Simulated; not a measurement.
# CuMo2: a trial structure relaxed, part 2 of 4

Aim: relax CuMo2 from this start, cadmium chloride type (R-3m, No. 166), and see where it ends.

DFT PBE, scalar-relativistic, plane waves, PAW. The steps go on from the part before.

### Step 3. A loose first relaxation

input.yaml

```yaml
crystal:
  lattice:
    - [1.6103184464, 0.9297177885, 4.8635736482]
    - [-1.6103184464, 0.9297177885, 4.8635736482]
    - [0.0, -1.859435577, 4.8635736482]
  atoms:
    - { symbol: Cu, position: [0.0, 0.0, 0.0] }
    - { symbol: Mo, position: [0.75, 0.75, 0.75] }
    - { symbol: Mo, position: [0.25, 0.25, 0.25] }
basis:
  ecutwfc: 420
kpoints:
  mp_grid: { grid: [6, 6, 6] }
hamiltonian:
  xc: pbe
scf:
  occupations: { method: gaussian, width: 0.1 }
  lower_state_search: "off"
output:
  forces: true
  stress: true
  eigenvalues: true
relax:
  adjacent_minimum: "off"
  f_tol: 0.04
  max_steps: 70
  cell: { stress_tol: 0.4 }
```

Command:

```
$ dft run input.yaml --threads 1 --pin off --max-ram 2560MiB --backend cpu --events-out ev --progress --plain --runs-dir out
```

Log:

```text
Warning: RAYON_NUM_THREADS=1 ignored (pool sized by the plan → 1); use --threads N
basis.fft_grid_basis auto: the FFT boxes are laid along the combinations [[1, 0, -1], [0, 1, -1], [0, 0, 1]] of the cell's own vectors, 3.221, 3.221 and 5.207 Å long. The dense box has 24×24×36 points. Along the cell's own vectors, as sized, it would have 36×36×36, 2.25 times as many. Of the 12 symmetry operations that the crystal satisfies within crystal.symmetry.tolerance (time reversal apart; of a slab, those that keep its plane) the dense box along the cell's own vectors carries 12, and the one as laid loses 8 of those. basis.fft_grid_basis: typed keeps the cell's own vectors: state it where this run's energies or levels are differenced outside the engine with another run's, or held beside a run that keeps those vectors.
Engine: dft, aarch64-unknown-linux-gnu
Pseudopotentials: kind: paw
Pseudopotential: Cu, paw, valence charge 19, recommended cutoff 420 eV (normal), Cu.paw
Pseudopotential: Mo, paw, valence charge 14, recommended cutoff 420 eV (normal), Mo.paw
Functional definition: PBE
  parameter kappa = 0.804
  parameter beta = 0.06672455060314922
  exchange = pbe_x(kappa = kappa, mu = beta*pi^2/3)
  correlation = pbe_c(beta = beta)
Crystal: 3 atoms, lattice volume = 43.689 Å³
Basis set: ecut = 420 eV, 881 PW (Γ), FFT grids on a1−a3, a2−a3, a3, exchange–correlation on 48×48×72 points (8 copies of the dense FFT grid, shifted against one another)
Bands: 29, of which v1, the nominal top of the filled ones, is band 24 counted from 1 (23 counted from 0)
Symmetry: 12 space group operations
Space group: R-3m (ITA 166), of the structure as read, at distance tolerance 3.5e-5 Å
k-points: 32 of 216
Non-local potential: Cu, projectors of the file, l = 0: 3, l = 1: 2, l = 2: 3, l = 3: 1
Non-local potential: Mo, projectors of the file, l = 0: 3, l = 1: 2, l = 2: 2, l = 3: 1
PAW form: soft (Blöchl's): semilocal exchange-correlation on the pseudo side does not see the compensation charge
PAW one-centre angular grid: Cu, 590 points (default); XC on 64 Gauss nodes
PAW one-centre angular grid: Mo, 590 points (default); XC on 64 Gauss nodes
Initial density: superposition of atomic densities (neutral atoms: chi_scale 0, normalization atom), corrected by the library's trained network
Initial wavefunctions: pseudopotential atomic-orbital guess
Functional: x = pbe(κ = 0.804, μ = 0.2195149727645171), c = pbe(β = 0.06672455060314922)
SCF iter   1: F=—  HF=-16531.607750 eV  |F-HF|=—  |Δ(HF+E_count)|=         —  Δρ=1.53e-2  dr2=9.84e-2  ethr=1.77e-3  ⟨swp⟩=5.2  Hψ=3443  notcnv=0
preconditioner: auto → Kerker (q_TF=auto, 2.762 Å⁻¹)  [metal: Δε(μ)=0.025 eV  Ē_g=5.783 eV  σ=0.100 eV  W_gap=0.14  n_scr=16 (ndim 8)  ℏωp=26.9 eV  f_vac=0.000  D(μ)=6.04/eV (n_scr^D=102)]
SCF iter   2: F=—  HF=-16531.598202 eV  |F-HF|=—  |Δ(HF+E_count)|=   9.55e-3  Δρ=5.60e-3  dr2=1.36e-2  ethr=2.09e-4  ⟨swp⟩=1.9  Hψ=1264  notcnv=0  defer=9
SCF iter   3: F=—  HF=-16531.595716 eV  |F-HF|=—  |Δ(HF+E_count)|=   2.49e-3  Δρ=3.44e-3  dr2=5.71e-3  ethr=2.88e-5  ⟨swp⟩=2.0  Hψ=1242  notcnv=0  defer=9
SCF iter   4: F=—  HF=-16531.595119 eV  |F-HF|=—  |Δ(HF+E_count)|=   5.97e-4  Δρ=6.97e-4  dr2=1.47e-4  ethr=1.22e-5  ⟨swp⟩=2.0  Hψ=1072  notcnv=0  defer=9
SCF iter   5: F=—  HF=-16531.595167 eV  |F-HF|=—  |Δ(HF+E_count)|=   4.83e-5  Δρ=2.35e-4  dr2=1.55e-5  ethr=3.13e-7  ⟨swp⟩=2.0  Hψ=1291  notcnv=0  defer=9
SCF iter   6: F=—  HF=-16531.595161 eV  |F-HF|=—  |Δ(HF+E_count)|=   6.66e-6  Δρ=3.34e-5  dr2=3.27e-7  ethr=3.29e-8  ⟨swp⟩=2.1  Hψ=1146  notcnv=0  defer=9
SCF iter   7: F=-16531.595161 eV  HF=-16531.595161 eV  |F-HF|=3.41e-8  |Δ(HF+E_count)|=   2.53e-7  Δρ=1.42e-5  dr2=9.81e-8  ethr=2.13e-10  ⟨swp⟩=7.1  Hψ=3568  notcnv=0
SCF 1 converged in 7 iterations: F = -16531.595161 eV  dr2 = 9.81e-8
relax step   1: F+E_penalty+E_count = -16531.59516096 eV  Δ(F+E_penalty+E_count) = +0.000e0 eV  max|allowed force component| = 5.831e0 eV/Å  Δτ_max = 0.0000 Å  P = +42.977 GPa  Ω = 43.689 Å³  (7 SCF iters, dr2 threshold 1.00e-7 eV, accepted)
Crystal: 3 atoms, lattice volume = 45.623 Å³
Basis set: ecut = 420 eV, 911 PW (Γ), FFT grids on a1−a3, a2−a3, a3, exchange–correlation on 48×48×72 points (8 copies of the dense FFT grid, shifted against one another)
Initial density: handed on by an earlier stage of this run
Initial wavefunctions: those handed on with the density
iter 1 solved again at ethr=6.65e-4 eV; its pass at ethr=3.10e-3 eV (dr2=3.12e-1 eV) is discarded
SCF iter   1: F=—  HF=-16533.827668 eV  |F-HF|=—  |Δ(HF+E_count)|=         —  Δρ=3.65e-2  dr2=3.14e-1  ethr=6.65e-4  ⟨swp⟩=1.0  Hψ=4414  notcnv=0
preconditioner: auto → Kerker (q_TF=auto, 2.742 Å⁻¹)  [metal: Δε(μ)=0.044 eV  Ē_g=5.127 eV  σ=0.100 eV  W_gap=0.24  n_scr=16 (ndim 8)  ℏωp=26.4 eV  f_vac=0.000  D(μ)=2.68/eV (n_scr^D=28)]
SCF iter   2: F=—  HF=-16533.806555 eV  |F-HF|=—  |Δ(HF+E_count)|=   2.11e-2  Δρ=2.00e-2  dr2=1.35e-1  ethr=6.65e-4  ⟨swp⟩=1.7  Hψ=976  notcnv=0
SCF iter   3: F=—  HF=-16533.796211 eV  |F-HF|=—  |Δ(HF+E_count)|=   1.03e-2  Δρ=7.50e-3  dr2=1.92e-2  ethr=2.88e-4  ⟨swp⟩=2.5  Hψ=1371  notcnv=0
SCF iter   4: F=—  HF=-16533.790821 eV  |F-HF|=—  |Δ(HF+E_count)|=   5.39e-3  Δρ=3.25e-3  dr2=5.36e-3  ethr=4.10e-5  ⟨swp⟩=2.0  Hψ=1707  notcnv=0  defer=1
SCF iter   5: F=—  HF=-16533.790182 eV  |F-HF|=—  |Δ(HF+E_count)|=   6.39e-4  Δρ=5.57e-4  dr2=2.10e-4  ethr=1.14e-5  ⟨swp⟩=1.2  Hψ=1024  notcnv=0  defer=2
SCF iter   6: F=—  HF=-16533.790167 eV  |F-HF|=—  |Δ(HF+E_count)|=   1.50e-5  Δρ=2.02e-4  dr2=1.62e-5  ethr=4.48e-7  ⟨swp⟩=2.1  Hψ=1269  notcnv=0  defer=2
SCF iter   7: F=—  HF=-16533.790164 eV  |F-HF|=—  |Δ(HF+E_count)|=   3.66e-6  Δρ=4.55e-5  dr2=1.25e-6  ethr=3.45e-8  ⟨swp⟩=2.1  Hψ=1321  notcnv=0  defer=2
SCF iter   8: F=-16533.790163 eV  HF=-16533.790163 eV  |F-HF|=8.63e-8  |Δ(HF+E_count)|=   5.63e-8  Δρ=1.41e-5  dr2=9.55e-8  ethr=6.38e-10  ⟨swp⟩=6.3  Hψ=3939  notcnv=0
SCF 2 converged in 8 iterations: F = -16533.790163 eV  dr2 = 9.55e-8
relax step   2: F+E_penalty+E_count = -16533.79016337 eV  Δ(F+E_penalty+E_count) = -2.195e0 eV  max|allowed force component| = 3.920e0 eV/Å  Δτ_max = 0.1953 Å  P = +12.081 GPa  Ω = 45.623 Å³  energy of the carried Pulay correction = -8.933e-4 eV  (8 SCF iters, dr2 threshold 3.00e-7 eV, accepted)
Crystal: 3 atoms, lattice volume = 44.831 Å³
Basis set: ecut = 420 eV, 887 PW (Γ), FFT grids on a1−a3, a2−a3, a3, exchange–correlation on 48×48×72 points (8 copies of the dense FFT grid, shifted against one another)
iter 1 solved again at ethr=8.66e-4 eV; its pass at ethr=3.10e-3 eV (dr2=4.07e-1 eV) is discarded
SCF iter   1: F=—  HF=-16534.868464 eV  |F-HF|=—  |Δ(HF+E_count)|=         —  Δρ=3.42e-2  dr2=4.08e-1  ethr=8.66e-4  ⟨swp⟩=1.0  Hψ=4734  notcnv=0
preconditioner: auto → Kerker (q_TF=auto, 2.750 Å⁻¹)  [metal: Δε(μ)=0.066 eV  Ē_g=5.201 eV  σ=0.100 eV  W_gap=0.34  n_scr=16 (ndim 8)  ℏωp=26.6 eV  f_vac=0.000  D(μ)=1.60/eV (n_scr^D=14)]
SCF iter   2: F=—  HF=-16534.839453 eV  |F-HF|=—  |Δ(HF+E_count)|=   2.90e-2  Δρ=2.00e-2  dr2=1.92e-1  ethr=8.66e-4  ⟨swp⟩=2.0  Hψ=1080  notcnv=0
SCF iter   3: F=—  HF=-16534.817442 eV  |F-HF|=—  |Δ(HF+E_count)|=   2.20e-2  Δρ=5.95e-3  dr2=1.20e-2  ethr=4.09e-4  ⟨swp⟩=2.0  Hψ=1264  notcnv=0
SCF iter   4: F=—  HF=-16534.813689 eV  |F-HF|=—  |Δ(HF+E_count)|=   3.75e-3  Δρ=2.89e-3  dr2=4.55e-3  ethr=2.55e-5  ⟨swp⟩=2.0  Hψ=1923  notcnv=0  defer=1
SCF iter   5: F=—  HF=-16534.813095 eV  |F-HF|=—  |Δ(HF+E_count)|=   5.94e-4  Δρ=1.05e-3  dr2=6.16e-4  ethr=9.69e-6  ⟨swp⟩=1.3  Hψ=906  notcnv=0  defer=3
SCF iter   6: F=—  HF=-16534.813014 eV  |F-HF|=—  |Δ(HF+E_count)|=   8.11e-5  Δρ=1.59e-4  dr2=1.21e-5  ethr=1.31e-6  ⟨swp⟩=2.0  Hψ=1211  notcnv=0  defer=4
SCF iter   7: F=—  HF=-16534.813005 eV  |F-HF|=—  |Δ(HF+E_count)|=   8.25e-6  Δρ=5.01e-5  dr2=2.15e-6  ethr=2.57e-8  ⟨swp⟩=2.1  Hψ=1437  notcnv=0  defer=4
SCF iter   8: F=-16534.813005 eV  HF=-16534.813005 eV  |F-HF|=8.32e-8  |Δ(HF+E_count)|=   1.44e-7  Δρ=1.45e-5  dr2=1.06e-7  ethr=6.38e-10  ⟨swp⟩=6.2  Hψ=4058  notcnv=0
SCF 3 converged in 8 iterations: F = -16534.813005 eV  dr2 = 1.06e-7
relax step   3: F+E_penalty+E_count = -16534.81300507 eV  Δ(F+E_penalty+E_count) = -1.023e0 eV  max|allowed force component| = 7.655e-1 eV/Å  Δτ_max = 0.1976 Å  P = +15.481 GPa  Ω = 44.831 Å³  energy of the carried Pulay correction = -5.322e-4 eV  (8 SCF iters, dr2 threshold 3.00e-7 eV, accepted)
[... from here on, the SCF cycles and remarks between the steps are left out ...]
relax step   4: F+E_penalty+E_count = -16535.13743278 eV  Δ(F+E_penalty+E_count) = -3.244e-1 eV  max|allowed force component| = 8.205e-1 eV/Å  Δτ_max = 0.0658 Å  P = +10.789 GPa  Ω = 46.271 Å³  energy of the carried Pulay correction = -1.184e-3 eV  (7 SCF iters, dr2 threshold 3.00e-7 eV, accepted)
relax step   5: F+E_penalty+E_count = -16535.40065703 eV  Δ(F+E_penalty+E_count) = -2.632e-1 eV  max|allowed force component| = 4.550e-1 eV/Å  Δτ_max = 0.0161 Å  P = +0.455 GPa  Ω = 48.014 Å³  energy of the carried Pulay correction = -1.946e-3 eV  (7 SCF iters, dr2 threshold 3.00e-7 eV, accepted)
relax step   6: F+E_penalty+E_count = -16535.60751697 eV  Δ(F+E_penalty+E_count) = -2.069e-1 eV  max|allowed force component| = 2.162e-1 eV/Å  Δτ_max = 0.0348 Å  P = -0.083 GPa  Ω = 48.205 Å³  energy of the carried Pulay correction = -2.028e-3 eV  (6 SCF iters, dr2 threshold 3.00e-7 eV, accepted)
relax step   7: F+E_penalty+E_count = -16535.72880937 eV  Δ(F+E_penalty+E_count) = -1.213e-1 eV  max|allowed force component| = 1.424e-1 eV/Å  Δτ_max = 0.0092 Å  P = -1.323 GPa  Ω = 48.024 Å³  energy of the carried Pulay correction = -1.950e-3 eV  (7 SCF iters, dr2 threshold 3.00e-7 eV, accepted)
relax step   8: F+E_penalty+E_count = -16535.76751017 eV  Δ(F+E_penalty+E_count) = -3.870e-2 eV  max|allowed force component| = 2.930e-1 eV/Å  Δτ_max = 0.0028 Å  P = -0.691 GPa  Ω = 47.226 Å³  energy of the carried Pulay correction = -1.605e-3 eV  (6 SCF iters, dr2 threshold 3.00e-7 eV, accepted)
relax step   9: F+E_penalty+E_count = -16535.77223948 eV  Δ(F+E_penalty+E_count) = -4.729e-3 eV  max|allowed force component| = 6.394e-2 eV/Å  Δτ_max = 0.0114 Å  P = +1.075 GPa  Ω = 46.524 Å³  energy of the carried Pulay correction = -1.296e-3 eV  (6 SCF iters, dr2 threshold 3.00e-7 eV, accepted)
relax step  10: F+E_penalty+E_count = -16535.77292162 eV  Δ(F+E_penalty+E_count) = -6.821e-4 eV  max|allowed force component| = 1.748e-2 eV/Å  Δτ_max = 0.0005 Å  P = -0.150 GPa  Ω = 46.805 Å³  energy of the carried Pulay correction = -1.421e-3 eV  (6 SCF iters, dr2 threshold 3.00e-7 eV, accepted)
relax step  11: F+E_penalty+E_count = -16535.82542033 eV  Δ(F+E_penalty+E_count) = -5.250e-2 eV  max|allowed force component| = 8.584e-3 eV/Å  Δτ_max = 0.0000 Å  P = +1.632 GPa  Ω = 46.805 Å³  stress off target by 4.69e0 GPa  SCF on the basis re-selected at this cell (its energy is not comparable with the rows above)  (7 SCF iters)
relax step  12: F+E_penalty+E_count = -16535.84107432 eV  Δ(F+E_penalty+E_count) = -1.565e-2 eV  max|allowed force component| = 2.466e-1 eV/Å  Δτ_max = 0.0000 Å  P = +0.347 GPa  Ω = 46.910 Å³  energy of the carried Pulay correction = -7.119e-5 eV  (6 SCF iters, dr2 threshold 3.00e-7 eV, accepted)
relax step  13: F+E_penalty+E_count = -16535.84351383 eV  Δ(F+E_penalty+E_count) = -2.440e-3 eV  max|allowed force component| = 6.263e-2 eV/Å  Δτ_max = 0.0085 Å  P = -0.418 GPa  Ω = 47.276 Å³  energy of the carried Pulay correction = -2.143e-4 eV  (6 SCF iters, dr2 threshold 3.00e-7 eV, accepted)
relax step  14: F+E_penalty+E_count = -16535.84397590 eV  Δ(F+E_penalty+E_count) = -4.621e-4 eV  max|allowed force component| = 7.419e-3 eV/Å  Δτ_max = 0.0005 Å  P = -0.032 GPa  Ω = 47.220 Å³  energy of the carried Pulay correction = -1.879e-4 eV  (6 SCF iters, dr2 threshold 3.00e-7 eV, accepted)
iter 1 solved again at ethr=3.28e-7 eV; its pass at ethr=3.10e-3 eV (dr2=1.54e-4 eV) is discarded
SCF iter   1: F=—  HF=-16535.843972 eV  |F-HF|=—  |Δ(HF+E_count)|=         —  Δρ=3.63e-4  dr2=1.47e-6  ethr=3.28e-7  ⟨swp⟩=3.0  Hψ=5826  notcnv=0
preconditioner: auto → Kerker (q_TF=auto, 2.726 Å⁻¹)  [metal: Δε(μ)=0.093 eV  Ē_g=4.944 eV  σ=0.100 eV  W_gap=0.49  n_scr=16 (ndim 8)  ℏωp=25.9 eV  f_vac=0.000  D(μ)=1.41/eV (n_scr^D=4)]
SCF iter   2: F=—  HF=-16535.844092 eV  |F-HF|=—  |Δ(HF+E_count)|=   1.20e-4  Δρ=1.85e-4  dr2=3.86e-7  ethr=3.13e-9  ⟨swp⟩=1.7  Hψ=967  notcnv=0
iter 3 did not close the SCF: its close was put off for the readings that it lacked (scf_convergence_deferred on its scf_iter line)
SCF iter   3: F=-16535.844132 eV  HF=-16535.844132 eV  |F-HF|=9.71e-10  |Δ(HF+E_count)|=   3.95e-5  Δρ=1.83e-6  dr2=1.89e-9  ethr=8.22e-10  ⟨swp⟩=1.1  Hψ=930  notcnv=0
iter 4 did not close the SCF: its close was put off for the readings that it lacked (scf_convergence_deferred on its scf_iter line)
SCF iter   4: F=-16535.844132 eV  HF=-16535.844132 eV  |F-HF|=1.01e-9  |Δ(HF+E_count)|=  6.08e-10  Δρ=1.16e-6  dr2=8.67e-10  ethr=4.01e-12  ⟨swp⟩=2.4  Hψ=1626  notcnv=0
iter 5 did not close the SCF: its close was put off for the readings that it lacked (scf_convergence_deferred on its scf_iter line)
SCF iter   5: F=-16535.844132 eV  HF=-16535.844132 eV  |F-HF|=1.16e-10  |Δ(HF+E_count)|=  1.16e-10  Δρ=3.60e-7  dr2=1.27e-10  ethr=1.84e-12  ⟨swp⟩=2.0  Hψ=1181  notcnv=0
SCF iter   6: F=-16535.844132 eV  HF=-16535.844132 eV  |F-HF|=4.73e-11  |Δ(HF+E_count)|=  2.18e-11  Δρ=2.91e-7  dr2=5.08e-11  ethr=1.00e-12  ⟨swp⟩=2.0  Hψ=2801  notcnv=0
SCF 15 converged in 6 iterations: F = -16535.844132 eV  dr2 = 5.08e-11
relax step  15: F+E_penalty+E_count = -16535.84413188 eV  Δ(F+E_penalty+E_count) = -1.560e-4 eV  max|allowed force component| = 7.396e-3 eV/Å  Δτ_max = 0.0000 Å  P = -0.039 GPa  Ω = 47.220 Å³  stress off target by 8.42e-2 GPa  SCF on the basis re-selected at this cell (its energy is not comparable with the rows above)  (6 SCF iters)
basis re-selected at this cell: Δ(F+E_penalty+E_count) = -1.560e-4 eV, ΔP = -0.007 GPa vs the last step (what re-selecting the basis moved, of the pressure what is left beyond the Pulay correction that the steps carried, after the strain that the cell walked since its last selection, with what the two solves' SCF thresholds leave and, on support functions, any second-order correction that the steps lacked; it is no measure of the basis error at this ecutwfc). This SCF's stress stands 8.42e-2 GPa from its target on what of the cell is left free (relax.cell.stress_tol is 4.00e-1 GPa) and its largest allowed force component is 7.40e-3 eV/Å (relax.f_tol is 4.00e-2 eV/Å): within both
SCF converged after 6 iterations
Free energy (F): -16535.844132 eV
Harris-Foulkes:  -16535.844132 eV  (|F-HF|=4.73e-11)
Internal energy: -16535.837103 eV  (E = F + TS)
E sigma→0 (E₀):  -16535.840617 eV
Entropy (-TS):   -0.007029 eV (-2.343 meV/atom)
Fermi energy:    17.736002 eV
--- Per-component energies (eV) ---
  E_band       = -533.968174
  E_kinetic    = 1182.452306
  E_local      = -6363.148420  (includes V_loc(G=0)·N_el)
  E_nonlocal   = 676.852196
  E_hartree    = 2640.832847
  E_xc         = -455.428428
  E_vxc        = -572.071272  (∫ρ·V_xc dr)
  E_paw        = -8065.576310  (= ΣΔE_a)
  E_vpaw       = -739.719516  (= ΣTr[D̂ρ^β])
  E_aug_tail   = 0.000381  (compensation charges beyond the density's cutoff)
  E_ewald      = -6151.821675
  E_smearing   = -0.007029  (= −TS)
  E_closure    = 0.000000  (closes the sum)
  Σ components = -16535.844132   (vs F -16535.844132, Δ=0.00e0)
--- Forces (eV/Å), atoms counted from 1 ---
  atom   1  Cu    -0.00000000     0.00000000    -0.00000000
  atom   2  Mo    -0.00000000     0.00000000    -0.00739642
  atom   3  Mo     0.00000000    -0.00000000     0.00739642
  max |Σ_I F_I| component: 1.48e-31 eV/Å
--- Stress (GPa, compression-positive) ---
       -0.084177       0.000000       0.000000
        0.000000      -0.084177      -0.000000
        0.000000      -0.000000       0.052485
  P = ⅓ Tr σ = -0.0386 GPa (-0.386 kbar)
--- Band table (eV; the first three rows and the last of 32) ---
  k-point 0: bands = ["-94.7907", "-52.2499", "-52.1080", "-52.1080", "-43.2319", "-42.8127", "-17.8457", "-17.0126", "-17.0126", "-16.5947", "-16.5947", "-16.5328", "10.4306", "12.8663", "13.6324", "14.8998", "14.8998", "15.1594", "15.1594", "15.7845", "16.1034", "16.1034", "16.3218", "16.3218", "17.0817", "19.6485", "19.6485", "19.8312", "21.1793"]
  k-point 1: bands = ["-94.7905", "-52.2496", "-52.1107", "-52.1087", "-43.1886", "-42.8184", "-17.8176", "-17.2615", "-17.0803", "-16.6951", "-16.5981", "-16.4765", "11.1841", "13.4674", "14.0006", "14.6172", "14.8014", "14.9734", "14.9883", "15.2075", "15.6951", "16.4613", "16.7401", "16.8112", "17.7870", "18.5425", "19.6781", "19.9422", "21.3137"]
  k-point 2: bands = ["-94.7901", "-52.2489", "-52.1162", "-52.1102", "-43.0870", "-42.8444", "-17.8137", "-17.6429", "-17.2033", "-16.7971", "-16.6160", "-16.5111", "12.8670", "13.3288", "13.7945", "14.4883", "14.8285", "14.8674", "14.8871", "15.5302", "15.9822", "16.6661", "16.7000", "18.1720", "18.4983", "18.7137", "20.4276", "21.1982", "21.3858"]
  k-point 31: bands = ["-94.7906", "-52.2499", "-52.1080", "-52.1080", "-43.2315", "-42.8131", "-17.8403", "-17.0123", "-17.0123", "-16.5950", "-16.5950", "-16.5394", "11.4298", "11.9991", "12.8984", "14.8975", "14.8975", "15.0767", "15.0767", "15.1844", "16.1467", "16.1467", "16.5164", "16.5164", "18.1382", "19.3063", "19.3063", "20.9655", "21.2865"]
--- Relaxed structure (13 steps of the walk, 13 accepted, 2 SCFs on fresh bases) ---
  F+E_penalty+E_count = -16535.84413188 eV   max|allowed force component| = 7.396e-3 eV/Å   (the final SCF, on the basis selected at the relaxed cell)
  cell:  # Å, volume = 47.2205 Å³
    - [1.498643262460027, 0.8652420910005159, 6.0693613333081435]
    - [-1.498643262460027, 0.8652420910005159, 6.0693613333081435]
    - [-5.071405461129132e-34, -1.7304841820010306, 6.0693613333081435]
  atoms:
    - { symbol: Cu, position: [1.1765377778704287e-19, 1.1765377778704301e-19, 1.1765377778704195e-19] }
    - { symbol: Mo, position: [0.7833534869766176, 0.7833534869766176, 0.7833534869766176] }
    - { symbol: Mo, position: [0.2166465130233824, 0.2166465130233824, 0.2166465130233824] }
```

Wall time 37 s (1 thread of Arm Neoverse V2, shared host); peak memory 0.35 GiB.

Relaxation path:

```
step  energy from step 1 (eV/cell)  largest force component (eV/Å)  pressure (GPa)  volume (Å³)
   1                        0.0000                          5.8308           42.98        43.69
   2                       -2.1950                          3.9199           12.08        45.62
   3                       -3.2178                          0.7655           15.48        44.83
   4                       -3.5423                          0.8205           10.79        46.27
   5                       -3.8055                          0.4550            0.45        48.01
   6                       -4.0124                          0.2162           -0.08        48.21
   7                       -4.1336                          0.1424           -1.32        48.02
   8                       -4.1723                          0.2930           -0.69        47.23
   9                       -4.1771                          0.0639            1.08        46.52
  10                       -4.1778                          0.0175           -0.15        46.81
  11                       -4.2303                          0.0086            1.63        46.81
  12                       -4.2459                          0.2466            0.35        46.91
  13                       -4.2484                          0.0626           -0.42        47.28
  14                       -4.2488                          0.0074           -0.03        47.22
  15                       -4.2490                          0.0074           -0.04        47.22
```

Step 1 is the start. Steps 11, 15 each repeat the geometry before them on a plane-wave basis chosen anew, so the energy can jump there without any move.

Lengths and angles in the start's conventional setting:

|  | before | after | change |
| --- | --- | --- | --- |
| a (Å) | 3.221 | 2.997 | -6.9 % |
| b (Å) | 3.221 | 2.997 | -6.9 % |
| c (Å) | 14.591 | 18.208 | +24.8 % |
| volume (Å³/atom) | 14.56 | 15.74 | +8.1 % |
| shortest distance (Å) | 2.222 | 2.511 | +13.0 % |
| space group (0.01 Å) | R-3m | R-3m | same |

Forces and stress were held to the start's 12 operations: a distortion of lower symmetry was not tested.

[end of part 2 of 4]
